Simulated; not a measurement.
# CaCd3F8: the cell at several levels of theory, part 2 of 3

The system is CaCd3F8 built on the fluorite host prototype, a generated structure that needn't be the ground state.

Plane waves.

### Step 3. Relaxation with r2SCAN

Start: the result of step 2.

The input, input.yaml:

```yaml
crystal:
  lattice:
    - [3.8845932723, -5.4900278747, 0.0]
    - [3.8845932723, 5.4900278747, 0.0]
    - [0.0, 0.0, 3.8797330793]
  atoms:
    - { symbol: Cd, position: [0.0, 0.0, 0.0] }
    - { symbol: F, position: [0.3750079174, 0.6249920826, 0.5] }
    - { symbol: F, position: [0.1249146831, 0.8750853169, 0.5] }
    - { symbol: Cd, position: [0.5, 0.0, 0.5] }
    - { symbol: F, position: [0.8750548368, 0.6253009792, 0.0] }
    - { symbol: F, position: [0.6253009792, 0.8750548368, 0.0] }
    - { symbol: Cd, position: [0.0, 0.5, 0.5] }
    - { symbol: F, position: [0.3746990208, 0.1249451632, 0.0] }
    - { symbol: F, position: [0.1249451632, 0.3746990208, 0.0] }
    - { symbol: Ca, position: [0.5, 0.5, 0.0] }
    - { symbol: F, position: [0.8750853169, 0.1249146831, 0.5] }
    - { symbol: F, position: [0.6249920826, 0.3750079174, 0.5] }
kpoints:
  mp_grid: { grid: [4, 4, 6] }
hamiltonian:
  xc: r2scan
scf:
  occupations: { method: fermi_dirac, width: 0.02 }
relax:
  f_tol: 0.005
  cell: {}
```

Standard output:

```text
[... 2 set-up lines as earlier in the session ...]
Pseudopotential: Cd, paw, valence charge 20, recommended cutoff 500 eV (meta_gga), Cd.paw
Pseudopotential: F, paw, valence charge 7, recommended cutoff 500 eV (meta_gga), F.paw
Pseudopotential: Ca, paw, valence charge 10, recommended cutoff 500 eV (meta_gga), Ca.paw
Functional definition: r2SCAN
  parameter k0 = 0.174
  parameter k1 = 0.065
  parameter a1 = 4.9479
  exchange = r2scan_x(k0 = k0, k1 = k1, a1 = a1)
  correlation = r2scan_c
Crystal: 12 atoms, lattice volume = 165.482 Å³
Basis set: ecut = 500 eV, 4213 PW (Γ), exchange–correlation on 200×200×120 points (64 copies of the dense FFT grid, shifted against one another)
Bands: 76, of which v1, the nominal top of the filled ones, is band 63 counted from 1 (62 counted from 0)
[... 1 set-up line as earlier in the session ...]
Space group: Cmmm (ITA 65), of the structure as read, at distance tolerance 5.5e-5 Å
k-points: 28 of 96
[... 4 set-up lines as earlier in the session ...]
PAW frozen core: Cd, regenerated for the run's functional (the file was generated under x = pbe(κ = 0.804, μ = 0.2195149727645171), c = pbe(β = 0.06672455060314922))
PAW frozen core: F, regenerated for the run's functional (the file was generated under x = pbe(κ = 0.804, μ = 0.2195149727645171), c = pbe(β = 0.06672455060314922))
PAW frozen core: Ca, regenerated for the run's functional (the file was generated under x = pbe(κ = 0.804, μ = 0.2195149727645171), c = pbe(β = 0.06672455060314922))
PAW one-centre angular grid: Cd, 590 points (default); XC on 160 Gauss nodes
PAW one-centre angular grid: F, 302 points (default); XC on 160 Gauss nodes
PAW one-centre angular grid: Ca, 302 points (default); XC on 160 Gauss nodes
[... 2 set-up lines as earlier in the session ...]
Functional: x = r2scan, c = r2scan; τ floored in thin density (d = 2e-4 eV/Å³)
SCF iter   1: F=—  HF=-33115.971859 eV  |F-HF|=—  |Δ(HF+E_count)|=         —  Δρ=1.02e-2  dr2=1.41e-1  dr2_τ=2.80e-1  ethr=1.77e-3  ⟨swp⟩=8.2  Hψ=8863  notcnv=0  defer=13
preconditioner: auto → Resta (q_TF=auto, 2.607 Å⁻¹)  ε∞=4.0  [insulator: Δε(μ)=4.307 eV  Ē_g=16.730 eV  σ=0.020 eV  W_gap=1.00  n_scr=56 (ndim 8)  ℏωp=28.9 eV  f_vac=0.145  D(μ)=0.00/eV (n_scr^D=0)  ε∞_Penn≈4.0]
SCF iter   2: F=—  HF=-33116.117370 eV  |F-HF|=—  |Δ(HF+E_count)|=   1.46e-1  Δρ=4.77e-3  dr2=1.99e-2  dr2_τ=4.36e-3  ethr=1.12e-4  ⟨swp⟩=3.0  Hψ=4164  notcnv=0  defer=140
SCF iter   3: F=—  HF=-33116.117902 eV  |F-HF|=—  |Δ(HF+E_count)|=   5.33e-4  Δρ=1.79e-3  dr2=3.06e-3  dr2_τ=5.34e-4  ethr=1.58e-5  ⟨swp⟩=3.0  Hψ=3425  notcnv=0  defer=56
automatic band count: iteration 3 solves 73 bands in place of 76: the levels show a gap, and the empty bands left out lie too high to hold charge; the band table lists the bands solved (type scf.n_extra_bands for more)
SCF iter   4: F=—  HF=-33116.116676 eV  |F-HF|=—  |Δ(HF+E_count)|=   1.23e-3  Δρ=4.41e-4  dr2=1.78e-4  dr2_τ=3.13e-5  ethr=2.43e-6  ⟨swp⟩=2.2  Hψ=3561  notcnv=0  defer=56
SCF iter   5: F=—  HF=-33116.116699 eV  |F-HF|=—  |Δ(HF+E_count)|=   2.25e-5  Δρ=1.55e-4  dr2=2.11e-5  dr2_τ=4.57e-6  ethr=1.42e-7  ⟨swp⟩=2.0  Hψ=3386  notcnv=0  defer=56
SCF iter   6: F=—  HF=-33116.118213 eV  |F-HF|=—  |Δ(HF+E_count)|=   1.51e-3  Δρ=3.37e-5  dr2=1.43e-6  dr2_τ=2.32e-7  ethr=1.67e-8  ⟨swp⟩=2.0  Hψ=3308  notcnv=0  defer=56
SCF iter   7: F=—  HF=-33116.118215 eV  |F-HF|=—  |Δ(HF+E_count)|=   1.15e-6  Δρ=1.41e-5  dr2=2.23e-7  dr2_τ=2.19e-8  ethr=1.14e-9  ⟨swp⟩=2.0  Hψ=3416  notcnv=0  defer=56
SCF iter   8: F=-33116.118215 eV  HF=-33116.118215 eV  |F-HF|=2.90e-9  |Δ(HF+E_count)|=   2.21e-8  Δρ=4.30e-6  dr2=2.72e-8  dr2_τ=2.22e-9  ethr=7.94e-11  ⟨swp⟩=4.0  Hψ=6315  notcnv=0
SCF 1 converged in 8 iterations: F = -33116.118215 eV  dr2 = 2.72e-8
relax step   1: F+E_penalty+E_count = -33116.11821460 eV  Δ(F+E_penalty+E_count) = +0.000e0 eV  max|allowed force component| = 8.691e-2 eV/Å  Δτ_max = 0.0000 Å  P = -4.645 GPa  Ω = 165.482 Å³  (8 SCF iters, dr2 threshold 1.00e-7 eV, accepted)
Crystal: 12 atoms, lattice volume = 157.091 Å³
Basis set: ecut = 500 eV, 3931 PW (Γ), exchange–correlation on 200×200×120 points (64 copies of the dense FFT grid, shifted against one another)
Initial density: handed on by an earlier stage of this run
Initial wavefunctions: those handed on with the density
iter 1 solved again at ethr=6.78e-5 eV; its pass at ethr=3.10e-3 eV (dr2=8.54e-2 eV) is discarded
SCF iter   1: F=—  HF=-33116.017218 eV  |F-HF|=—  |Δ(HF+E_count)|=         —  Δρ=6.07e-3  dr2=8.48e-2  dr2_τ=3.99e-1  ethr=6.78e-5  ⟨swp⟩=2.5  Hψ=8772  notcnv=0
automatic band count: iteration 1 solves 73 bands in place of 76: the levels show a gap, and the empty bands left out lie too high to hold charge; the band table lists the bands solved (type scf.n_extra_bands for more)
preconditioner: auto → Resta (q_TF=auto, 2.630 Å⁻¹)  ε∞=4.3  [insulator: Δε(μ)=4.285 eV  Ē_g=16.231 eV  σ=0.020 eV  W_gap=1.00  n_scr=56 (ndim 8)  ℏωp=29.6 eV  f_vac=0.128  D(μ)=0.00/eV (n_scr^D=0)  ε∞_Penn≈4.3]
SCF iter   2: F=—  HF=-33116.252622 eV  |F-HF|=—  |Δ(HF+E_count)|=   2.35e-1  Δρ=3.33e-3  dr2=2.00e-2  dr2_τ=1.17e-3  ethr=6.73e-5  ⟨swp⟩=3.2  Hψ=3986  notcnv=0
SCF iter   3: F=—  HF=-33116.245417 eV  |F-HF|=—  |Δ(HF+E_count)|=   7.20e-3  Δρ=1.54e-3  dr2=3.80e-3  dr2_τ=2.96e-4  ethr=1.59e-5  ⟨swp⟩=2.0  Hψ=3584  notcnv=0  defer=140
SCF iter   4: F=—  HF=-33116.246038 eV  |F-HF|=—  |Δ(HF+E_count)|=   6.22e-4  Δρ=4.80e-4  dr2=4.31e-4  dr2_τ=4.90e-5  ethr=3.01e-6  ⟨swp⟩=2.0  Hψ=3209  notcnv=0  defer=140
SCF iter   5: F=—  HF=-33116.246301 eV  |F-HF|=—  |Δ(HF+E_count)|=   2.62e-4  Δρ=1.52e-4  dr2=3.67e-5  dr2_τ=3.05e-6  ethr=3.42e-7  ⟨swp⟩=2.0  Hψ=3044  notcnv=0  defer=140
SCF iter   6: F=—  HF=-33116.246324 eV  |F-HF|=—  |Δ(HF+E_count)|=   2.36e-5  Δρ=1.24e-4  dr2=1.48e-5  dr2_τ=1.41e-6  ethr=2.91e-8  ⟨swp⟩=2.0  Hψ=3443  notcnv=0  defer=140
SCF iter   7: F=-33116.246324 eV  HF=-33116.246324 eV  |F-HF|=5.73e-7  |Δ(HF+E_count)|=   5.12e-7  Δρ=2.44e-5  dr2=8.54e-7  dr2_τ=8.03e-8  ethr=9.52e-10  ⟨swp⟩=3.0  Hψ=7448  notcnv=0
SCF 2 converged in 7 iterations: F = -33116.246324 eV  dr2 = 8.54e-7
relax step   2: F+E_penalty+E_count = -33116.24632450 eV  Δ(F+E_penalty+E_count) = -1.281e-1 eV  max|allowed force component| = 5.575e-2 eV/Å  Δτ_max = 0.0125 Å  P = +0.366 GPa  Ω = 157.091 Å³  energy of the carried Pulay correction = +8.021e-3 eV  (7 SCF iters, dr2 threshold 1.20e-6 eV, accepted)
Crystal: 12 atoms, lattice volume = 157.629 Å³
Basis set: ecut = 500 eV, 3975 PW (Γ), exchange–correlation on 200×200×120 points (64 copies of the dense FFT grid, shifted against one another)
iter 1 solved again at ethr=8.51e-7 eV; its pass at ethr=3.10e-3 eV (dr2=1.07e-3 eV) is discarded
SCF iter   1: F=—  HF=-33116.241572 eV  |F-HF|=—  |Δ(HF+E_count)|=         —  Δρ=9.84e-4  dr2=9.54e-4  dr2_τ=1.48e-2  ethr=8.51e-7  ⟨swp⟩=2.2  Hψ=8544  notcnv=0
automatic band count: iteration 1 solves 73 bands in place of 76: the levels show a gap, and the empty bands left out lie too high to hold charge; the band table lists the bands solved (type scf.n_extra_bands for more)
preconditioner: auto → Resta (q_TF=auto, 2.628 Å⁻¹)  ε∞=4.3  [insulator: Δε(μ)=4.351 eV  Ē_g=16.211 eV  σ=0.020 eV  W_gap=1.00  n_scr=56 (ndim 8)  ℏωp=29.6 eV  f_vac=0.141  D(μ)=0.00/eV (n_scr^D=0)  ε∞_Penn≈4.3]
SCF iter   2: F=—  HF=-33116.246795 eV  |F-HF|=—  |Δ(HF+E_count)|=   5.22e-3  Δρ=3.90e-4  dr2=1.61e-4  dr2_τ=1.66e-5  ethr=7.57e-7  ⟨swp⟩=2.0  Hψ=3725  notcnv=0
SCF iter   3: F=—  HF=-33116.247022 eV  |F-HF|=—  |Δ(HF+E_count)|=   2.27e-4  Δρ=1.46e-4  dr2=2.61e-5  dr2_τ=2.82e-6  ethr=1.28e-7  ⟨swp⟩=2.0  Hψ=3433  notcnv=0
SCF iter   4: F=—  HF=-33116.247018 eV  |F-HF|=—  |Δ(HF+E_count)|=   4.63e-6  Δρ=4.75e-5  dr2=3.42e-6  dr2_τ=3.25e-7  ethr=2.07e-8  ⟨swp⟩=2.0  Hψ=2745  notcnv=0
SCF iter   5: F=-33116.247018 eV  HF=-33116.247018 eV  |F-HF|=6.59e-8  |Δ(HF+E_count)|=   1.43e-7  Δρ=1.51e-5  dr2=2.95e-7  dr2_τ=3.05e-8  ethr=2.69e-10  ⟨swp⟩=2.9  Hψ=7346  notcnv=0
SCF 3 converged in 5 iterations: F = -33116.247018 eV  dr2 = 2.95e-7
relax step   3: F+E_penalty+E_count = -33116.24701800 eV  Δ(F+E_penalty+E_count) = -6.935e-4 eV  max|allowed force component| = 1.478e-2 eV/Å  Δτ_max = 0.0069 Å  P = -0.025 GPa  Ω = 157.629 Å³  energy of the carried Pulay correction = +7.487e-3 eV  (5 SCF iters, dr2 threshold 3.39e-7 eV, accepted)
Crystal: 12 atoms, lattice volume = 157.609 Å³
Basis set: ecut = 500 eV, 3967 PW (Γ), exchange–correlation on 200×200×120 points (64 copies of the dense FFT grid, shifted against one another)
iter 1 solved again at ethr=2.64e-8 eV; its pass at ethr=3.10e-3 eV (dr2=3.33e-5 eV) is discarded
SCF iter   1: F=—  HF=-33116.245415 eV  |F-HF|=—  |Δ(HF+E_count)|=         —  Δρ=2.07e-4  dr2=3.18e-5  dr2_τ=7.01e-4  ethr=2.64e-8  ⟨swp⟩=2.1  Hψ=7011  notcnv=0
automatic band count: iteration 1 solves 73 bands in place of 76: the levels show a gap, and the empty bands left out lie too high to hold charge; the band table lists the bands solved (type scf.n_extra_bands for more)
preconditioner: auto → Resta (q_TF=auto, 2.628 Å⁻¹)  ε∞=4.3  [insulator: Δε(μ)=4.353 eV  Ē_g=16.213 eV  σ=0.020 eV  W_gap=1.00  n_scr=56 (ndim 8)  ℏωp=29.6 eV  f_vac=0.141  D(μ)=0.00/eV (n_scr^D=0)  ε∞_Penn≈4.3]
SCF iter   2: F=—  HF=-33116.245589 eV  |F-HF|=—  |Δ(HF+E_count)|=   1.74e-4  Δρ=7.57e-5  dr2=4.29e-6  dr2_τ=6.82e-7  ethr=2.53e-8  ⟨swp⟩=2.0  Hψ=3444  notcnv=0
SCF iter   3: F=—  HF=-33116.247095 eV  |F-HF|=—  |Δ(HF+E_count)|=   1.51e-3  Δρ=2.03e-5  dr2=3.57e-7  dr2_τ=4.77e-8  ethr=3.41e-9  ⟨swp⟩=2.0  Hψ=3432  notcnv=0
SCF iter   4: F=—  HF=-33116.247095 eV  |F-HF|=—  |Δ(HF+E_count)|=   2.00e-8  Δρ=5.84e-6  dr2=3.58e-8  dr2_τ=4.42e-9  ethr=2.83e-10  ⟨swp⟩=2.0  Hψ=3409  notcnv=0
SCF iter   5: F=-33116.247095 eV  HF=-33116.247095 eV  |F-HF|=9.60e-10  |Δ(HF+E_count)|=   5.02e-9  Δρ=1.92e-6  dr2=5.23e-9  dr2_τ=4.77e-10  ethr=1.08e-11  ⟨swp⟩=4.0  Hψ=6482  notcnv=0
SCF 4 converged in 5 iterations: F = -33116.247095 eV  dr2 = 5.23e-9
relax step   4: F+E_penalty+E_count = -33116.24709497 eV  Δ(F+E_penalty+E_count) = -7.697e-5 eV  max|allowed force component| = 1.147e-3 eV/Å  Δτ_max = 0.0015 Å  P = -0.007 GPa  Ω = 157.609 Å³  energy of the carried Pulay correction = +7.507e-3 eV  (5 SCF iters, dr2 threshold 1.36e-8 eV, accepted)
Initial wavefunctions: pseudopotential atomic-orbital guess (no wavefunctions were taken with the density)
iter 1 solved again at ethr=4.62e-8 eV; its pass at ethr=3.10e-3 eV (dr2=5.83e-5 eV) is discarded
SCF iter   1: F=—  HF=-33116.239027 eV  |F-HF|=—  |Δ(HF+E_count)|=         —  Δρ=2.34e-4  dr2=8.86e-6  dr2_τ=4.13e-5  ethr=4.62e-8  ⟨swp⟩=3.2  Hψ=16842  notcnv=0
preconditioner: auto → Resta (q_TF=auto, 2.628 Å⁻¹)  ε∞=4.1  [insulator: Δε(μ)=4.352 eV  Ē_g=16.859 eV  σ=0.020 eV  W_gap=1.00  n_scr=56 (ndim 8)  ℏωp=29.6 eV  f_vac=0.140  D(μ)=0.00/eV (n_scr^D=0)  ε∞_Penn≈4.1]
SCF iter   2: F=—  HF=-33116.239042 eV  |F-HF|=—  |Δ(HF+E_count)|=   1.45e-5  Δρ=1.19e-4  dr2=2.55e-6  dr2_τ=4.11e-6  ethr=7.03e-9  ⟨swp⟩=2.3  Hψ=3241  notcnv=0
SCF iter   3: F=—  HF=-33116.239046 eV  |F-HF|=—  |Δ(HF+E_count)|=   4.31e-6  Δρ=2.62e-5  dr2=3.09e-7  dr2_τ=1.53e-7  ethr=2.02e-9  ⟨swp⟩=2.0  Hψ=3528  notcnv=0
SCF iter   4: F=—  HF=-33116.239046 eV  |F-HF|=—  |Δ(HF+E_count)|=   2.29e-8  Δρ=2.68e-6  dr2=3.36e-9  dr2_τ=2.39e-9  ethr=2.46e-10  ⟨swp⟩=2.0  Hψ=3528  notcnv=0
SCF iter   5: F=—  HF=-33116.239046 eV  |F-HF|=—  |Δ(HF+E_count)|=   1.51e-9  Δρ=5.91e-7  dr2=2.47e-10  dr2_τ=7.79e-11  ethr=2.66e-12  ⟨swp⟩=2.9  Hψ=3794  notcnv=0
SCF iter   6: F=-33116.239046 eV  HF=-33116.239046 eV  |F-HF|=1.46e-11  |Δ(HF+E_count)|=  3.57e-10  Δρ=1.49e-7  dr2=3.13e-11  dr2_τ=2.10e-12  ethr=1.00e-12  ⟨swp⟩=4.0  Hψ=6183  notcnv=0
SCF 5 converged in 6 iterations: F = -33116.239046 eV  dr2 = 3.13e-11
relax step   5: F+E_penalty+E_count = -33116.23904629 eV  Δ(F+E_penalty+E_count) = +8.049e-3 eV  max|allowed force component| = 1.127e-3 eV/Å  Δτ_max = 0.0000 Å  P = +0.018 GPa  Ω = 157.609 Å³  stress off target by 1.92e-2 GPa  SCF on the basis re-selected at this cell (its energy is not comparable with the rows above)  (6 SCF iters)
basis re-selected at this cell: Δ(F+E_penalty+E_count) = +8.049e-3 eV, ΔP = +0.025 GPa vs the last step (what re-selecting the basis moved, of the pressure what is left beyond the Pulay correction that the steps carried, after the strain that the cell walked since its last selection, with what the two solves' SCF thresholds leave and, on support functions, any second-order correction that the steps lacked; it is no measure of the basis error at this ecutwfc). This SCF's stress stands 1.92e-2 GPa from its target on what of the cell is left free (relax.cell.stress_tol is 5.00e-2 GPa) and its largest allowed force component is 1.13e-3 eV/Å (relax.f_tol is 5.00e-3 eV/Å): within both
SCF converged after 6 iterations
Free energy (F): -33116.239046 eV
Harris-Foulkes:  -33116.239046 eV  (|F-HF|=1.46e-11)
Internal energy: -33116.239046 eV  (E = F + TS)
E sigma→0 (E₀):  -33116.239046 eV
Fermi energy:    7.393960 eV
--- Per-component energies (eV) ---
  E_band       = -1787.574416
  E_kinetic    = 3464.583978
  E_local      = -15063.918010  (includes V_loc(G=0)·N_el)
  E_nonlocal   = 760.931200
  E_hartree    = 6548.715439
  E_xc         = -1275.751040
  E_vxc        = -1858.231833  (∫ρ·V_xc dr)
  E_paw        = -14817.586158  (= ΣΔE_a)
  E_vpaw       = -2318.106805  (= ΣTr[D̂ρ^β])
  E_aug_tail   = 0.009238  (compensation charges beyond the density's cutoff)
  E_vtau       = 129.726771  (kinetic-family band-sum trace: ∫τ·v_τ [+ j·A + Jᵃ·Aᵃ] dr)
  E_ewald      = -12731.057583
  E_core_change = -2.166110  (= ΣΔE_core)
  E_smearing   = -0.000000  (= −TS)
  E_closure    = -0.000000  (closes the sum)
  Σ components = -33116.239046   (vs F -33116.239046, Δ=0.00e0)
--- Forces (eV/Å), atoms counted from 1 ---
  atom   1  Cd    -0.00000000     0.00000000     0.00000000
  atom   2  F      0.00000000    -0.00085774     0.00000000
  atom   3  F      0.00000000     0.00112709     0.00000000
  atom   4  Cd     0.00000000    -0.00000000     0.00000000
  atom   5  F      0.00038125     0.00086215     0.00000000
  atom   6  F      0.00038125    -0.00086215     0.00000000
  atom   7  Cd     0.00000000     0.00000000     0.00000000
  atom   8  F     -0.00038125     0.00086215    -0.00000000
  atom   9  F     -0.00038125    -0.00086215    -0.00000000
  atom  10  Ca     0.00000000     0.00000000     0.00000000
  atom  11  F      0.00000000    -0.00112709    -0.00000000
  atom  12  F      0.00000000     0.00085774    -0.00000000
  max |Σ_I F_I| component: 2.17e-19 eV/Å
--- Stress (GPa, compression-positive) ---
        0.019168       0.000000      -0.000000
        0.000000       0.017153      -0.000000
       -0.000000      -0.000000       0.017940
  P = ⅓ Tr σ = 0.0181 GPa (0.181 kbar)
--- Band table (eV; the first three rows and the last of 28) ---
  k-point 0: bands = ["-95.7523", "-95.7523", "-95.7270", "-55.9605", "-55.9602", "-55.9552", "-55.9546", "-55.9545", "-55.9541", "-55.9343", "-55.9308", "-55.9287", "-32.2978", "-16.6115", "-16.3847", "-16.2224", "-16.1531", "-16.1245", "-16.1147", "-15.9686", "-15.6261", "-12.4453", "-12.2797", "-12.1676", "-0.3205", "-0.2895", "-0.2776", "-0.0322", "-0.0037", "0.0567", "0.2579", "0.4049", "0.7188", "0.7577", "0.7829", "0.8114", "0.8484", "0.8597", "1.0402", "2.0526", "2.4158", "2.4298", "2.5191", "3.0194", "3.0696", "3.0974", "3.3868", "3.4648", "3.5220", "3.5617", "3.6552", "3.8433", "3.9637", "4.3168", "4.3273", "4.3300", "4.6989", "4.7031", "4.7134", "4.7437", "4.7677", "5.0621", "5.0859", "9.5672", "13.1402", "13.5902", "14.6139", "15.0100", "15.1689", "15.2343", "16.2897", "16.3526", "16.6463", "16.9239", "18.1791", "18.6436"]
  k-point 1: bands = ["-95.7523", "-95.7523", "-95.7270", "-55.9605", "-55.9602", "-55.9552", "-55.9549", "-55.9549", "-55.9541", "-55.9342", "-55.9311", "-55.9287", "-32.2945", "-16.5747", "-16.3310", "-16.2252", "-16.1535", "-16.1398", "-16.1171", "-16.0176", "-15.6742", "-12.3641", "-12.2779", "-12.2203", "-0.2131", "-0.2073", "-0.1558", "0.0504", "0.1070", "0.1280", "0.3008", "0.4164", "0.6864", "0.7273", "0.7362", "0.7843", "0.7883", "0.7891", "0.9586", "1.8696", "2.1782", "2.5830", "2.6495", "2.7433", "2.9698", "3.0437", "3.4099", "3.4892", "3.5112", "3.6506", "3.7330", "3.8579", "4.0806", "4.1156", "4.2386", "4.2487", "4.5980", "4.7221", "4.7404", "4.7477", "4.8263", "4.9286", "5.0104", "10.1430", "13.3272", "13.7064", "14.7093", "14.8041", "15.2127", "15.8595", "16.3595", "16.4272", "16.5557", "17.2098", "17.6412", "17.9409"]
  k-point 2: bands = ["-95.7523", "-95.7523", "-95.7270", "-55.9604", "-55.9601", "-55.9555", "-55.9555", "-55.9551", "-55.9541", "-55.9342", "-55.9317", "-55.9286", "-32.2878", "-16.4976", "-16.2375", "-16.2307", "-16.1898", "-16.1131", "-16.1038", "-16.1006", "-15.8044", "-12.3265", "-12.2743", "-12.2100", "-0.0612", "-0.0415", "0.1777", "0.2266", "0.2434", "0.2809", "0.4088", "0.5253", "0.5914", "0.6172", "0.6415", "0.6962", "0.7488", "0.7597", "0.8564", "1.7270", "1.8533", "2.3635", "2.4724", "2.8463", "2.9987", "3.0233", "3.2569", "3.2800", "3.3845", "3.6585", "3.6757", "3.8294", "3.9983", "3.9991", "4.0477", "4.2999", "4.4316", "4.6809", "4.7501", "4.8596", "4.8646", "4.8727", "5.0789", "11.4697", "13.7503", "13.7997", "14.5004", "14.8930", "15.5818", "16.0280", "16.2801", "16.7394", "16.8784", "16.9541", "17.1844", "18.1247"]
  k-point 27: bands = ["-95.7523", "-95.7523", "-95.7270", "-55.9604", "-55.9600", "-55.9559", "-55.9558", "-55.9551", "-55.9540", "-55.9342", "-55.9320", "-55.9286", "-32.2845", "-16.4246", "-16.3517", "-16.1599", "-16.1529", "-16.1440", "-16.1212", "-15.9691", "-15.9682", "-12.3834", "-12.2828", "-12.1308", "-0.1130", "-0.0187", "0.0041", "0.1423", "0.1611", "0.1775", "0.5133", "0.6527", "0.7026", "0.8323", "0.8331", "0.8569", "0.9145", "0.9273", "1.0470", "1.8828", "2.2199", "2.2753", "2.4242", "2.4282", "2.5238", "2.5627", "3.0470", "3.1028", "3.2268", "3.3858", "3.5416", "3.6657", "3.6796", "4.0624", "4.0649", "4.5113", "4.6995", "4.7039", "4.7242", "4.9872", "5.0301", "5.0741", "5.1235", "13.1373", "13.5421", "13.6753", "14.7247", "15.0415", "15.0581", "15.0785", "16.2109", "16.2852", "16.4326", "16.5360", "16.6447", "17.9776"]
--- Relaxed structure (4 steps of the walk, 4 accepted, 1 SCFs on fresh bases) ---
  F+E_penalty+E_count = -33116.23904629 eV   max|allowed force component| = 1.127e-3 eV/Å   (the final SCF, on the basis selected at the relaxed cell)
  cell:  # Å, volume = 157.6093 Å³
    - [3.82167889994882, -5.401770570733383, 0.0]
    - [3.82167889994882, 5.401770570733383, 0.0]
    - [0.0, 0.0, 3.817345576085519]
  atoms:
    - { symbol: Cd, position: [-3.188188772435631e-20, -2.859045886087733e-20, 0.0] }
    - { symbol: F, position: [0.3743621756777854, 0.6256378243222146, 0.5] }
    - { symbol: F, position: [0.12484669554842498, 0.875153304451575, 0.5] }
    - { symbol: Cd, position: [0.5, 2.7755575615628914e-17, 0.5] }
    - { symbol: F, position: [0.8759953317042249, 0.6256796343484138, 0.0] }
    - { symbol: F, position: [0.6256796343484138, 0.8759953317042249, 0.0] }
    - { symbol: Cd, position: [2.7755575615628914e-17, 0.5, 0.5] }
    - { symbol: F, position: [0.3743203656515863, 0.124004668295775, 0.0] }
    - { symbol: F, position: [0.124004668295775, 0.3743203656515863, 0.0] }
    - { symbol: Ca, position: [0.5, 0.5, 0.0] }
    - { symbol: F, position: [0.875153304451575, 0.12484669554842498, 0.5] }
    - { symbol: F, position: [0.6256378243222146, 0.3743621756777854, 0.5] }
```

It took 15 s on 1 × NVIDIA H100 80GB HBM3 with 2 threads of AMD EPYC 7R13 (Zen 3), shared host; peak host memory 1.2 GiB.

The path of the relaxation:

```csv
step,energy change (meV/atom),largest force (eV/Å),pressure (GPa),volume (Å³/atom)
1,0.0,0.0869,-4.65,13.790
2,-10.7,0.0558,0.37,13.091
3,-10.7,0.0148,-0.03,13.136
4,-10.7,0.0011,-0.01,13.134
5,-10.1,0.0011,0.02,13.134
```

Step 5 solves the same cell on a plane-wave basis chosen anew, so the energy can jump there without a move.

The table lists every geometry solved, with passes on a fresh basis, whose energies don't compare exactly with the rows above.

|  | before | after | change |
| --- | --- | --- | --- |
| a (Å) | 7.769 | 7.643 | -1.62 % |
| b (Å) | 10.980 | 10.804 | -1.61 % |
| c (Å) | 3.880 | 3.817 | -1.61 % |
| volume (Å³/atom) | 13.790 | 13.134 | -4.76 % |
| shortest distance (Å) | 2.376 | 2.336 | -1.69 % |
| space group | Cmmm | Cmmm | same |

[end of part 2 of 3]
